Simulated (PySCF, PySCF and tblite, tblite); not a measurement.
# C6H10O2: a path driven as rotation about a bond, and NMR exchange, part 2 of 3

PySCF and tblite. Atoms count from 0.

## (7) Shieldings, saddle of leg 1: CAM-B3LYP/pcSseg-1

Job settings and geometry (Å):

```
{"job": {"kind": "nmr", "xc": "CAM-B3LYP", "basis": "pcSseg-1", "pop": false}, "charge": 0, "multiplicity": 1}
C      1.806056    -0.795757     0.938281
C      1.312327     0.324736     0.055604
O      2.048185     1.030668    -0.585220
C     -0.173901     0.513613     0.101299
C     -0.646020     1.485819     1.156962
C     -0.990853    -0.132757    -0.730708
C     -0.538821    -1.083446    -1.795135
O     -2.349961    -0.005065    -0.698710
H      2.886041    -0.892988     0.865340
H      1.525773    -0.587232     1.968962
H      1.325363    -1.725919     0.644280
H     -1.339251     2.217432     0.739562
H     -1.140234     0.966641     1.981031
H      0.203772     2.030951     1.560419
H      0.534225    -1.017961    -1.943298
H     -1.048205    -0.843069    -2.725821
H     -0.808935    -2.103648    -1.524061
H     -2.605562     0.617983    -0.008784
```

The program printed:

```text
coarse grid: 14888 points
cycle   1  E = -384.5812804212  dE =  1.348e+00  |g| = 9.977e-01  |ddm| = 3.768e+00
cycle   2  E = -384.3349213268  dE =  2.464e-01  |g| = 1.580e+00  |ddm| = 2.412e+00
cycle   3  E = -384.7698376802  dE = -4.349e-01  |g| = 1.633e-01  |ddm| = 1.671e+00
cycle   4  E = -384.7747627162  dE = -4.925e-03  |g| = 6.903e-02  |ddm| = 1.630e-01
cycle   5  E = -384.7756391759  dE = -8.765e-04  |g| = 1.717e-02  |ddm| = 6.311e-02
cycle   6  E = -384.7757011309  dE = -6.195e-05  |g| = 4.801e-03  |ddm| = 1.821e-02
cycle   7  E = -384.7757066168  dE = -5.486e-06  |g| = 1.099e-03  |ddm| = 7.128e-03
final grid: 143384 points
cycle   8  E = -384.8624626594  dE = -3.765e-05  |g| = 5.134e-03  |ddm| = 2.192e-02
cycle   9  E = -384.8624594984  dE =  3.161e-06  |g| = 6.794e-03  |ddm| = 8.729e-03
cycle  10  E = -384.8624683389  dE = -8.841e-06  |g| = 1.149e-03  |ddm| = 5.838e-03
cycle  11  E = -384.8624685801  dE = -2.412e-07  |g| = 1.711e-04  |ddm| = 8.447e-04
cycle  12  E = -384.8624685865  dE = -6.347e-09  |g| = 8.551e-05  |ddm| = 2.858e-04
cycle  13  E = -384.8624685878  dE = -1.363e-09  |g| = 1.885e-05  |ddm| = 6.970e-05
cycle  14  E = -384.8624685880  dE = -1.749e-10  |g| = 8.531e-06  |ddm| = 4.938e-05
converged SCF energy = -384.8624685880

GIAO shielding tensors (ppm)
atom      isotropic    diamagn.    paramagn.     s11        s22        s33       span
  0 C      149.957     253.504    -103.548    125.356    135.200    189.315     63.959
  1 C      -32.175     246.132    -278.308   -123.030    -71.994     98.498    221.528
  2 O     -359.908     400.869    -760.777   -976.899   -431.642    328.815   1305.713
  3 C       71.269     271.267    -199.997    -12.420     95.875    130.353    142.773
  4 C      173.302     246.283     -72.981    158.144    174.571    187.191     29.047
  5 C       26.674     254.143    -227.470    -79.581     50.167    109.434    189.015
  6 C      166.225     248.550     -82.325    153.784    158.246    186.645     32.861
  7 O      216.364     390.863    -174.499    162.026    219.566    267.499    105.473
  8 H       29.821      29.681       0.140     26.718     27.452     35.294      8.576
  9 H       29.367      31.166      -1.799     26.297     29.882     31.922      5.626
 10 H       29.502      32.118      -2.616     26.506     30.561     31.439      4.933
 11 H       29.948      30.754      -0.806     25.908     28.167     35.769      9.861
 12 H       30.035      30.982      -0.947     25.930     28.010     36.166     10.236
 13 H       30.190      30.376      -0.186     26.238     29.026     35.305      9.067
 14 H       30.068      31.588      -1.519     25.516     30.822     33.867      8.351
 15 H       29.914      28.284       1.630     26.070     27.699     35.972      9.903
 16 H       29.869      29.505       0.364     26.612     27.423     35.572      8.960
 17 H       27.697      35.035      -7.338     19.527     27.646     35.918     16.391
```

Wall time 38 s (1 thread of Intel Xeon 6975P-C, shared host); peak memory 0.93 GiB.

This run: HOMO -7.80 eV, LUMO 0.84 eV; dipole 2.90 D.

Orbitals, density, ELF and potential are computed afterwards from the orbital file.

Frontier orbitals at CAM-B3LYP/pcSseg-1, with the share of their density that lies nearest to each atom:

```
orbital  energy (eV)                    lies on
   HOMO        -7.80  C3 38 %; C5 23 %; O7 16 %
   LUMO         0.84           C1 42 %; O2 29 %
```

ELF in a plane through or near 5 of the atoms.

Ten even steps from '0' (0.00) to '9' (1.00):
```
0000000000000000000000000000
0000000000000000000000000000
0000000000000000000000000000
0000000000000000000000000000
0000001100279720000000000000
0000079964799950000145300000
0000399996799930000279830000
0000499996578202321169950000
0000024545640025354113310000
0000000014666477615200000000
0000023214688569545200000000
0000045521267554211000000000
0000012210003674442000000000
0000000000068757999800000000
0000000000699977999910000000
0000000003899973899600000000
0000000000388620011000000000
0000000000000000000000000000
0000000000000000000000000000
0000000000000000000000000000
```
The map spans 10.8 Å across and 10.3 Å up, centred on the molecule. Atoms in the plane (x, y in Å): C1 (1.1, 0.3), H11 (-0.5, -2.6), H13 (1.2, -2.2), H14 (-0.8, 2.0), H15 (-2.5, 1.6).

log10 of the density (e/Å³) in the same plane.

Ten even steps from '0' (-4.0) to '9' (1.5):
```
0000000000000000000000000000
0000000000000000000000000000
0000000000110000000000000000
0000011222222210000000000000
0000123344444432112222110000
0001244556666543333343321000
0001345677777654444454432000
0002356777776555565555432100
0001244566665556777655432000
0001234456666677977644321000
0001244556677777776543221000
0001345555567776655432210000
0000234444456676655421100000
0000123334456777766431000000
0000011234467777766431000000
0000000123456665554320000000
0000000012344444333210000000
0000000001122222211000000000
0000000000011111000000000000
0000000000000000000000000000
```
The map spans 10.8 Å across and 10.3 Å up, centred on the molecule. Atoms in the plane (x, y in Å): C1 (1.1, 0.3), H11 (-0.5, -2.6), H13 (1.2, -2.2), H14 (-0.8, 2.0), H15 (-2.5, 1.6).

On the surface of density 0.002 e/bohr³ the electrostatic potential runs from -1.76 V near O2 to 2.04 V near H17.

## (8) Shieldings, end: CAM-B3LYP/pcSseg-1

Job settings and geometry (Å):

```
{"job": {"kind": "nmr", "xc": "CAM-B3LYP", "basis": "pcSseg-1", "pop": false}, "charge": 0, "multiplicity": 1}
C      1.902232    -0.953612     0.392661
C      1.173099     0.307155     0.792845
O      1.724564     1.105793     1.528353
C     -0.198099     0.553236     0.321570
C     -0.864798     1.748299     0.973586
C     -0.888226    -0.142752    -0.611703
C     -0.460046    -1.312434    -1.440492
O     -2.156444     0.206090    -0.934940
H      2.153387    -0.930580    -0.664134
H      2.825060    -1.004256     0.966489
H      1.303106    -1.835491     0.596667
H     -1.151626     2.502659     0.238735
H     -1.743001     1.453987     1.551582
H     -0.150126     2.202390     1.655308
H      0.456676    -1.102682    -1.983974
H     -1.254860    -1.515943    -2.154582
H     -0.309660    -2.199272    -0.829907
H     -2.448561     0.960225    -0.405587
```

The program printed:

```text
coarse grid: 14888 points
cycle   1  E = -384.5770210339  dE =  1.390e+00  |g| = 1.020e+00  |ddm| = 3.822e+00
cycle   2  E = -384.2695576346  dE =  3.075e-01  |g| = 1.668e+00  |ddm| = 3.095e+00
cycle   3  E = -384.7778216391  dE = -5.083e-01  |g| = 1.784e-01  |ddm| = 2.270e+00
cycle   4  E = -384.7833704361  dE = -5.549e-03  |g| = 8.086e-02  |ddm| = 1.895e-01
cycle   5  E = -384.7844742117  dE = -1.104e-03  |g| = 2.106e-02  |ddm| = 7.922e-02
cycle   6  E = -384.7845700370  dE = -9.583e-05  |g| = 6.810e-03  |ddm| = 2.487e-02
cycle   7  E = -384.7845820363  dE = -1.200e-05  |g| = 2.369e-03  |ddm| = 1.187e-02
cycle   8  E = -384.7845837984  dE = -1.762e-06  |g| = 1.292e-03  |ddm| = 4.826e-03
final grid: 143384 points
cycle   9  E = -384.8713303268  dE = -4.346e-05  |g| = 4.924e-03  |ddm| = 2.478e-02
cycle  10  E = -384.8713295337  dE =  7.930e-07  |g| = 5.553e-03  |ddm| = 8.273e-03
cycle  11  E = -384.8713358479  dE = -6.314e-06  |g| = 1.242e-03  |ddm| = 5.537e-03
cycle  12  E = -384.8713361157  dE = -2.679e-07  |g| = 2.055e-04  |ddm| = 1.185e-03
cycle  13  E = -384.8713361240  dE = -8.227e-09  |g| = 1.053e-04  |ddm| = 2.942e-04
cycle  14  E = -384.8713361264  dE = -2.472e-09  |g| = 1.539e-05  |ddm| = 9.935e-05
cycle  15  E = -384.8713361265  dE = -1.108e-10  |g| = 1.076e-05  |ddm| = 3.700e-05
converged SCF energy = -384.8713361265

GIAO shielding tensors (ppm)
atom      isotropic    diamagn.    paramagn.     s11        s22        s33       span
  0 C      150.980     253.011    -102.031    132.894    141.722    178.323     45.430
  1 C      -17.020     246.312    -263.332   -104.718    -49.693    103.353    208.070
  2 O     -307.692     401.051    -708.743   -872.501   -370.233    319.659   1192.161
  3 C       67.209     265.856    -198.647     -2.194     69.216    134.605    136.798
  4 C      176.380     247.124     -70.745    162.179    179.756    187.205     25.026
  5 C        8.655     254.231    -245.577   -104.103     24.103    105.964    210.067
  6 C      161.183     249.443     -88.260    147.208    156.827    179.516     32.308
  7 O      170.592     389.628    -219.036    139.818    159.456    212.503     72.685
  8 H       29.525      31.652      -2.127     25.728     30.455     32.390      6.662
  9 H       29.375      29.113       0.262     25.603     28.071     34.451      8.848
 10 H       29.560      32.305      -2.744     25.771     30.754     32.156      6.385
 11 H       30.717      31.072      -0.356     26.240     28.892     37.018     10.778
 12 H       30.756      31.077      -0.322     26.199     28.856     37.212     11.013
 13 H       28.034      31.532      -3.498     22.026     27.514     34.561     12.535
 14 H       29.353      31.079      -1.726     25.432     28.565     34.062      8.630
 15 H       29.568      28.536       1.032     24.840     29.257     34.607      9.767
 16 H       29.278      30.583      -1.305     25.563     28.251     34.020      8.457
 17 H       26.732      34.829      -8.097     18.037     27.368     34.792     16.755
```

Run time: 30 s. Hardware: 1 thread of Intel Xeon 6975P-C, shared host; peak memory 0.93 GiB.

This run: HOMO -8.07 eV, LUMO 0.19 eV; dipole 3.01 D.

## (9) Barriers, rates and exchange

Job settings and geometry (Å):

```
{"job": {"smiles": "CC(=O)C(C)=C(C)O", "charge": 0, "mult": 1, "motion": "rotation", "what": "diene or enone", "atoms": [1, 3], "drives": [{"terms": [["t", [0, 1, 3, 4], 0.25], ["t", [0, 1, 3, 5], 0.25], ["t", [2, 1, 3, 4], 0.25], ["t", [2, 1, 3, 5], 0.25]], "by": 180, "n": 12}], "study": "path", "level": {"kind": "nmr", "xc": "CAM-B3LYP", "basis": "pcSseg-1"}, "fields": [60, 400, 700], "first": 0, "seed": 235, "kind": "path"}, "charge": 0, "multiplicity": 1}
C      2.122755     0.088370     1.158296
C      1.179163    -0.374072     0.065332
O      1.599916    -1.069205    -0.842312
C     -0.209777     0.072969     0.154121
C     -0.688508     0.828816     1.373167
C     -1.063668    -0.147709    -0.879233
C     -0.749484    -0.901885    -2.124238
O     -2.328601     0.322198    -0.889035
H      3.137590    -0.172355     0.868821
H      2.051802     1.162474     1.308565
H      1.890726    -0.417359     2.093739
H     -0.683999     1.907366     1.201063
H     -1.700293     0.525713     1.649958
H     -0.056835     0.625710     2.230441
H     -0.510431    -1.936581    -1.888878
H      0.127626    -0.483674    -2.613185
H     -1.609955    -0.858382    -2.786977
H     -2.516784     0.833923    -0.091302
```

The program printed:

```text
stationary points (kcal/mol above the start)
  n  kind          group   xTB      DFT    lowest mode
  0  minimum      C1       0.00     0.00      52.9
  1  saddle       C1       5.36     7.08     -61.9
  2  minimum      C1       2.54     1.54      18.0

GFN2-xTB energies: T/K, barrier G, reaction G (kcal/mol), k forward, k back (1/s)
 150.00     4.42     2.68   1.15e+06   9.09e+09
 200.00     4.36     2.67   7.11e+07   5.83e+10
 250.00     4.31     2.66   8.82e+08   1.85e+11
 298.15     4.27     2.64   4.58e+09   3.97e+11
 350.00     4.24     2.63   1.65e+10   7.21e+11
 400.00     4.21     2.61   4.17e+10   1.11e+12
 500.00     4.18     2.57   1.54e+11   2.05e+12

CAM-B3LYP/pcSseg-1 + D3(BJ) energies: T/K, barrier G, reaction G (kcal/mol), k forward, k back (1/s)
 150.00     6.14     1.67   3.52e+03    9.6e+05
 200.00     6.09     1.66   9.25e+05   6.07e+07
 250.00     6.04     1.65   2.74e+07   7.61e+08
 298.15     6.00     1.64   2.49e+08   3.96e+09
 350.00     5.96     1.62   1.38e+09   1.42e+10
 400.00     5.94     1.61   4.76e+09   3.59e+10
 500.00     5.91     1.56   2.72e+10   1.31e+11
```

Barriers by level (kcal/mol; entropies in cal/(mol K)). Zero-point and thermal terms come from xTB in every row. ΔG‡ leaves symmetry out; the rate counts one path; effective ΔG‡, where given, is the barrier that would give that rate by Eyring's equation alone:

```
                      level   ΔE‡  with zero-point   ΔH‡  ΔS‡  ΔG‡ (298 K)  ΔE of reaction  k at 298 K (1/s)  effective ΔG‡
                   GFN2-xTB  5.36             4.50  4.51  0.8         4.27            2.54           4.6e+09           4.27
CAM-B3LYP/pcSseg-1 + D3(BJ)  7.08             6.23  6.23  0.8         6.00            1.54           2.5e+08           6.00
```

Sites that the driver pairs across this motion, and where their lines would merge (no couplings; faster rotations, inversion at nitrogen or exchange between molecules can average them sooner):

```csv
nucleus,sites: shielding (ppm),proton frequency (MHz),spread (Hz),coalescence (K),lines at 298 K
¹³C,C3: 76.7; C3 (end): 67.2,700,1667,not given,–
¹⁷O,O2: -295.2; O2 (end): -307.7,700,1184,not given,–
¹³C,C5: 2.6; C5 (end): 8.7,700,1058,not given,–
¹⁷O,O7: 178.1; O7 (end): 170.6,700,708,not given,–
¹³C,C4: 173.0; C4 (end): 176.4,700,602,not given,–
¹³C,C1: -20.0; C1 (end): -17.0,700,516,not given,–
¹³C,C6: 159.2; C6 (end): 161.2,700,348,not given,–
¹³C,C0: 151.6; C0 (end): 151.0,700,110,not given,–
```

A dash: the driver gave no coalescence for this row (it judged the minor form too scarce).

Rows that set an atom against itself at the end compare its shielding in the two forms.

Lines of quadrupolar nuclei are broad, so their coalescence could hardly be seen.

(Continued in part 3 of 3.)
